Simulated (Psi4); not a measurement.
# SbH2Cl (SMILES [H][Sb]([H])[Cl]) at 6 levels

We compute a comparison of 6 runs (HF/STO-3G, UHF-D4/STO-3G, HF/3-21G, PBE0/def2-SVPD, r2SCAN/def2-SVPD, CAM-B3LYP/def2-TZVP) of SbH2Cl. 

Program for the calculation: Psi4 1.11.

5 further runs of the same task are left out: 4 that didn't finish, 1 set aside as unsound or not needed.

## Step 1: Starting point

The species is SbH2Cl (4 atoms), meant as a singlet with charge 0. SMILES: `[H][Sb]([H])[Cl]`. Geometry: a GFN2-xTB relaxation, a rough one for these elements and not checked as a minimum.

Bond lengths: Sb1–Cl4 2.339 Å, Sb1–H2 1.703 Å, Sb1–H3 1.703 Å. Angles: H2–Sb1–Cl4 92.2°, H3–Sb1–Cl4 92.3°, H2–Sb1–H3 87.7°.

## Step 2: The energy at HF/STO-3G (run 1)

clh2sb.py

```python
import psi4

psi4.set_memory(1600000000)
psi4.set_num_threads(1)
psi4.set_output_file('output.dat', False)

mol = psi4.geometry("""
Sb     0.10939625     0.21506973     1.53857722
H      2.74333431     0.22854348    -0.30968832
H     -1.07720058     2.52917165    -0.35577874
Cl    -1.77552997    -2.97278486    -0.87311016
units au
symmetry c1
no_reorient
no_com
""")

psi4.set_options(dict(puream=True, e_convergence=1e-09, d_convergence=1e-08, scf_type='pk'))

result = psi4.energy('hf/STO-3G', molecule=mol)
print('E =', round(result, 9))
```

Launch:

```
$ python clh2sb.py
```

output.dat:

```text
[...]
  Running in c1 symmetry.
[...]
  Nuclear repulsion =  234.209016296487022
[...]
  Multiplicity = 1
[...]
  Nalpha       = 35
  Nbeta        = 35
[...]
    Number of basis functions: 38
[...]
   @RHF iter   1: -6707.03340727623163   -2.81037e+00   8.76414e-03 ADIIS/DIIS
[...]
   @RHF iter   8: -6707.13959481047641    3.63798e-12   2.71849e-09 DIIS
[...]
  @RHF Final Energy: -6707.13959481047641
   => Energetics <=
    Nuclear Repulsion Energy =            234.2090162964870217
    One-Electron Energy =               -9730.0811087032379874
    Two-Electron Energy =                2788.7324975962742428
    Total Energy =                      -6707.1395948104764102
[...]
 Multipole Moments:
 ------------------------------------------------------------------------------------
     Multipole            Electronic (a.u.)      Nuclear  (a.u.)        Total (a.u.)
 ------------------------------------------------------------------------------------
 L = 1.  Multiply by 2.5417464519 to convert [e a0] to [Debye]
 Dipole X            :         23.5046276          -22.9386670            0.5659605
 Dipole Y            :         37.7629417          -36.8110713            0.9518704
 Dipole Z            :        -62.5469165           62.9590984            0.4121819
 Magnitude           :                                                    1.1816356
[...]
```

The script printed:

```text
E = -6707.13959481
```

It took 2.3 s on 1 thread of Intel Xeon Platinum 8259CL at 2.50GHz (Skylake/Cascade Lake), shared host; peak memory 0.18 GiB.

## Step 3: Energy and one-electron properties at UHF-D4/STO-3G (run 2)

input.dat

```
memory 1600 mb

molecule {
  0 1
  Sb
  H 1 1.702758
  H 1 1.702575 2 87.74678
  Cl 1 2.338676 3 92.30459 2 -92.13043
  symmetry c1
}

set {
  basis     STO-3G
  reference uhf
  scf_type  pk
}

e, wfn = energy('hf-d4', return_wfn=True)
oeprop(wfn, 'MBIS_CHARGES', 'MULTIPOLE(3)', 'MAYER_INDICES', title='HF-D4')
```

Launch:

```
$ psi4 -n 1 input.dat output.dat
```

output.dat:

```text
[...]
  Running in c1 symmetry.
[...]
  Nuclear repulsion =  234.209011391190359
[...]
  Multiplicity = 1
[...]
  Nalpha       = 35
  Nbeta        = 35
[...]
    Number of basis functions: 38
[...]
   @UHF iter   1: -6707.04337051930816   -2.81037e+00   8.76414e-03 ADIIS/DIIS
[...]
   @UHF iter   6: -6707.14955802985423   -4.55020e-09   9.69909e-08 DIIS
[...]
   @S^2 Observed:                2.842170943E-14
[...]
  @UHF Final Energy: -6707.14955802985423
   => Energetics <=
    Nuclear Repulsion Energy =            234.2090113911903586
    One-Electron Energy =               -9730.0811014015489491
    Two-Electron Energy =                2788.7324951834261810
    Total Energy =                      -6707.1495580298542336
  UHF NO Occupations:
  HONO-2 :   33  A 2.0000000
  HONO-1 :   34  A 2.0000000
[...]
 Multipole Moments:
 ------------------------------------------------------------------------------------
     Multipole            Electronic (a.u.)      Nuclear  (a.u.)        Total (a.u.)
 ------------------------------------------------------------------------------------
 L = 1.  Multiply by 2.5417464519 to convert [e a0] to [Debye]
 Dipole X            :         -7.7408659            6.6038508           -1.1370150
 Dipole Y            :         -1.2980134            1.5223359            0.2243226
 Dipole Z            :         -1.3635304            1.5940350            0.2305046
 Magnitude           :                                                    1.1816328
 L = 2.  Multiply by 1.3450342976 to convert [e a0^2] to [Debye ang]
 Quadrupole XX       :       -283.8850869          251.2692556          -32.6158313
 Quadrupole XY       :         12.5483409          -13.0214555           -0.4731145
[...]
```

Run time: 21 s. Hardware: 1 thread of Intel Xeon Platinum 8259CL at 2.50GHz (Skylake/Cascade Lake), shared host; peak memory 0.21 GiB.

Atomic charges (e):

```
atom    MBIS
 Sb1  +0.730
  H2  -0.146
  H3  -0.146
 Cl4  -0.439
```

Runs 3 to 4 aren't shown in full; the table further down has their settings and results.

## Step 4: The energy at r2SCAN/def2-SVPD (core potential) (run 5)

input.in

```
memory 1600 MB

molecule {
  0 1
  Sb     0.057890     0.113810     0.814180
  H      1.451710     0.120940    -0.163880
  H     -0.570030     1.338380    -0.188270
  Cl    -0.939570    -1.573130    -0.462030
  symmetry c1
  no_reorient
  no_com
}

set globals {
  basis                def2-SVPD
  puream               true
  e_convergence        1e-09
  d_convergence        1e-08
  scf_type             pk
  dft_radial_points    99
  dft_spherical_points 590
}

energy_value, wavefunction = energy('r2scan', return_wfn=True)
oeprop(wavefunction, 'MULLIKEN_CHARGES', 'LOWDIN_CHARGES', 'WIBERG_LOWDIN_INDICES')
```

Launch:

```
$ psi4 -n 1 input.in input.out
```

input.out:

```text
[...]
    !!!  WARNING: ECP capability is in beta. Please check occupations closely.  !!!
[...]
  Running in c1 symmetry.
[...]
  Nuclear repulsion =  109.099056929227302
[...]
  Multiplicity = 1
[...]
  Nalpha       = 21
  Nbeta        = 21
[...]
    Number of basis functions: 75
[...]
   @RKS iter   1:  -701.26614665694467   -1.02284e+00   9.56263e-03 ADIIS/DIIS
[...]
   @RKS iter  12:  -701.58777159302122   -1.47793e-12   1.44299e-09 DIIS
[...]
  @RKS Final Energy:  -701.58777159302122
   => Energetics <=
    Nuclear Repulsion Energy =            109.0990569292273022
    One-Electron Energy =               -1273.6937765031300387
    Two-Electron Energy =                 511.4332767275104743
    DFT Exchange-Correlation Energy =     -48.4263287466289398
    Empirical Dispersion Energy =           0.0000000000000000
    VV10 Nonlocal Energy =                  0.0000000000000000
    Total Energy =                       -701.5877715930212162
[...]
 Multipole Moments:
 ------------------------------------------------------------------------------------
     Multipole            Electronic (a.u.)      Nuclear  (a.u.)        Total (a.u.)
 ------------------------------------------------------------------------------------
 L = 1.  Multiply by 2.5417464519 to convert [e a0] to [Debye]
 Dipole X            :         26.4026259          -26.0017622            0.4008637
 Dipole Y            :         43.5121563          -42.8330237            0.6791326
 Dipole Z            :        -19.3291421           19.8789362            0.5497941
 Magnitude           :                                                    0.9613461
[...]
```

Wall time 27 s (1 thread of Intel Xeon Platinum 8259CL at 2.50GHz (Skylake/Cascade Lake), shared host); peak memory 0.82 GiB.

## Step 5: Energy and gradient at CAM-B3LYP/def2-TZVP (core potential) (run 6)

run.py

```python
import psi4

psi4.set_memory('1600 MB')
psi4.set_num_threads(1)
psi4.core.set_output_file('run.log', False)

mol = psi4.geometry("""
Sb     0.057890     0.113810     0.814180
H      1.451710     0.120940    -0.163880
H     -0.570030     1.338380    -0.188270
Cl    -0.939570    -1.573130    -0.462030
units angstrom
symmetry c1
""")

options = {'basis': 'def2-TZVP', 'reference': 'rks', 'puream': True, 'e_convergence': 1e-09, 'd_convergence': 1e-08, 'scf_type': 'pk', 'dft_radial_points': 99, 'dft_spherical_points': 590}
psi4.set_options(options)

result, w = psi4.gradient("cam-b3lyp", return_wfn=True)
psi4.oeprop(w, "WIBERG_LOWDIN_INDICES", "QUADRUPOLE", "LOWDIN_CHARGES")
print('gradient / Eh bohr^-1')
print(result.np.round(6))
print(f'energy = {w.energy():.10f} Eh')
for k, v in sorted(psi4.core.scalar_variables().items()):
    print(f'{k:45s} {v:18.10f}')
```

Launch:

```
$ python run.py
```

run.log:

```text
[...]
  Running in c1 symmetry.
[...]
  Nuclear repulsion =  109.099056929227302
[...]
  Multiplicity = 1
[...]
  Nalpha       = 21
  Nbeta        = 21
[...]
    Number of basis functions: 99
[...]
   @RKS iter   1:  -701.49085244253308   -1.59700e+00   7.08249e-03 ADIIS/DIIS
[...]
   @RKS iter  12:  -701.68900255811013   -4.43379e-12   4.86209e-09 DIIS
[...]
    Orbital Energies [Eh]
    ---------------------
    Doubly Occupied:
       1A   -101.572892     2A     -9.507096     3A     -7.267912
       4A     -7.261830     5A     -7.261511     6A     -5.820633
       7A     -4.053283     8A     -4.048208     9A     -4.043582
      10A     -1.408183    11A     -1.405288    12A     -1.401309
      13A     -1.399291    14A     -1.395906    15A     -0.886659
      16A     -0.660409    17A     -0.435695    18A     -0.432155
      19A     -0.396885    20A     -0.365512    21A     -0.330953
[...]
  @RKS Final Energy:  -701.68900255811013
   => Energetics <=
    Nuclear Repulsion Energy =            109.0990569292273022
    One-Electron Energy =               -1274.2323784588743365
    Two-Electron Energy =                 499.6306964496147316
    DFT Exchange-Correlation Energy =     -36.1863774780779153
    Empirical Dispersion Energy =           0.0000000000000000
    VV10 Nonlocal Energy =                  0.0000000000000000
    Total Energy =                       -701.6890025581101327
[...]
  -Total Gradient:
     Atom            X                  Y                   Z
    ------   -----------------  -----------------  -----------------
       1       -0.002663882014    -0.004220215433     0.002228932521
       2       -0.002912065918     0.000148877558    -0.002210662909
       3        0.001594518619    -0.002518567856    -0.002075994979
       4        0.003980895196     0.006589203410     0.002055417868
[...]
```

On the terminal:

```text
gradient / Eh bohr^-1
[[-0.002664 -0.00422   0.002229]
 [-0.002912  0.000149 -0.002211]
 [ 0.001595 -0.002519 -0.002076]
 [ 0.003981  0.006589  0.002055]]
energy = -701.6890025581 Eh
CURRENT ENERGY                                   -701.6890025581
CURRENT REFERENCE ENERGY                         -701.6890025581
DD SOLVATION ENERGY                                 0.0000000000
DFT FUNCTIONAL TOTAL ENERGY                      -701.6890025581
DFT TOTAL ENERGY                                 -701.6890025581
DFT VV10 ENERGY                                     0.0000000000
DFT XC ENERGY                                     -36.1863774781
GRID ELECTRONS ALPHA                               21.0000000006
GRID ELECTRONS BETA                                21.0000000006
GRID ELECTRONS TOTAL                               42.0000000012
NUCLEAR REPULSION ENERGY                          109.0990569292
ONE-ELECTRON ENERGY                             -1274.2323784589
PCM POLARIZATION ENERGY                             0.0000000000
PE ENERGY                                           0.0000000000
SCF ITERATION ENERGY                             -701.6890025581
SCF ITERATIONS                                     12.0000000000
SCF TOTAL ENERGY                                 -701.6890025581
TWO-ELECTRON ENERGY                               499.6306964496
XC GRID RADIAL POINTS                              99.0000000000
XC GRID SPHERICAL POINTS                          590.0000000000
XC GRID TOTAL POINTS                           221714.0000000000
```

Wall time 41 s (1 thread of Intel Xeon Platinum 8259CL at 2.50GHz (Skylake/Cascade Lake), shared host); peak memory 0.77 GiB.

## Step 6: Overview of the runs

```
run                                 level        task  SCF convergence threshold   energy (Eh)  dipole moment (D)  HOMO energy (eV)  LUMO energy (eV)  wall time
  1                             HF/STO-3G      energy                      1e-09  -6707.139595               3.00             -7.68              5.79      2.3 s
  2                         UHF-D4/STO-3G  properties                          –  -6707.149558               3.00             -7.68              5.79       21 s
  3                              HF/3-21G    gradient                      1e-09  -6744.125360               3.79            -10.20              1.18      3.6 s
  4       PBE0/def2-SVPD (core potential)      energy                      1e-09   -701.377444               2.50             -7.76             -1.76       10 s
  5     r2SCAN/def2-SVPD (core potential)      energy                      1e-09   -701.587772               2.44             -6.93             -2.32       27 s
  6  CAM-B3LYP/def2-TZVP (core potential)    gradient                      1e-09   -701.689003               2.53             -9.01             -0.67       41 s
```

## Step 7: What came out

| quantity | value |
| --- | --- |
| run 6: total energy | -701.68900 Eh |
| run 6: dipole moment | 2.53 D |
| run 6: HOMO energy | -9.01 eV |
| run 6: LUMO energy | -0.67 eV |
| run 6: HOMO–LUMO gap | 8.33 eV |
| run 6: largest force on an atom | 0.410 eV/Å |

What this shows: The dipole moment (its size) runs from 2.44 D (r2SCAN/def2-SVPD) to 3.79 D (HF/3-21G). The two ends differ in method and basis and core potential. The HOMO–LUMO gap runs from 4.61 eV (r2SCAN/def2-SVPD) to 13.47 eV (HF/STO-3G). Totals of different functionals can't be ranked against each other. Some runs of one species differ in core potentials or relativity; totals across that change don't compare. In runs 1, 2 the basis is minimal, so the values are rough. In runs 1, 2, 3 relativity is left out where basis or elements ask for it. All runs together took 1.8 min, the longest 41 s.
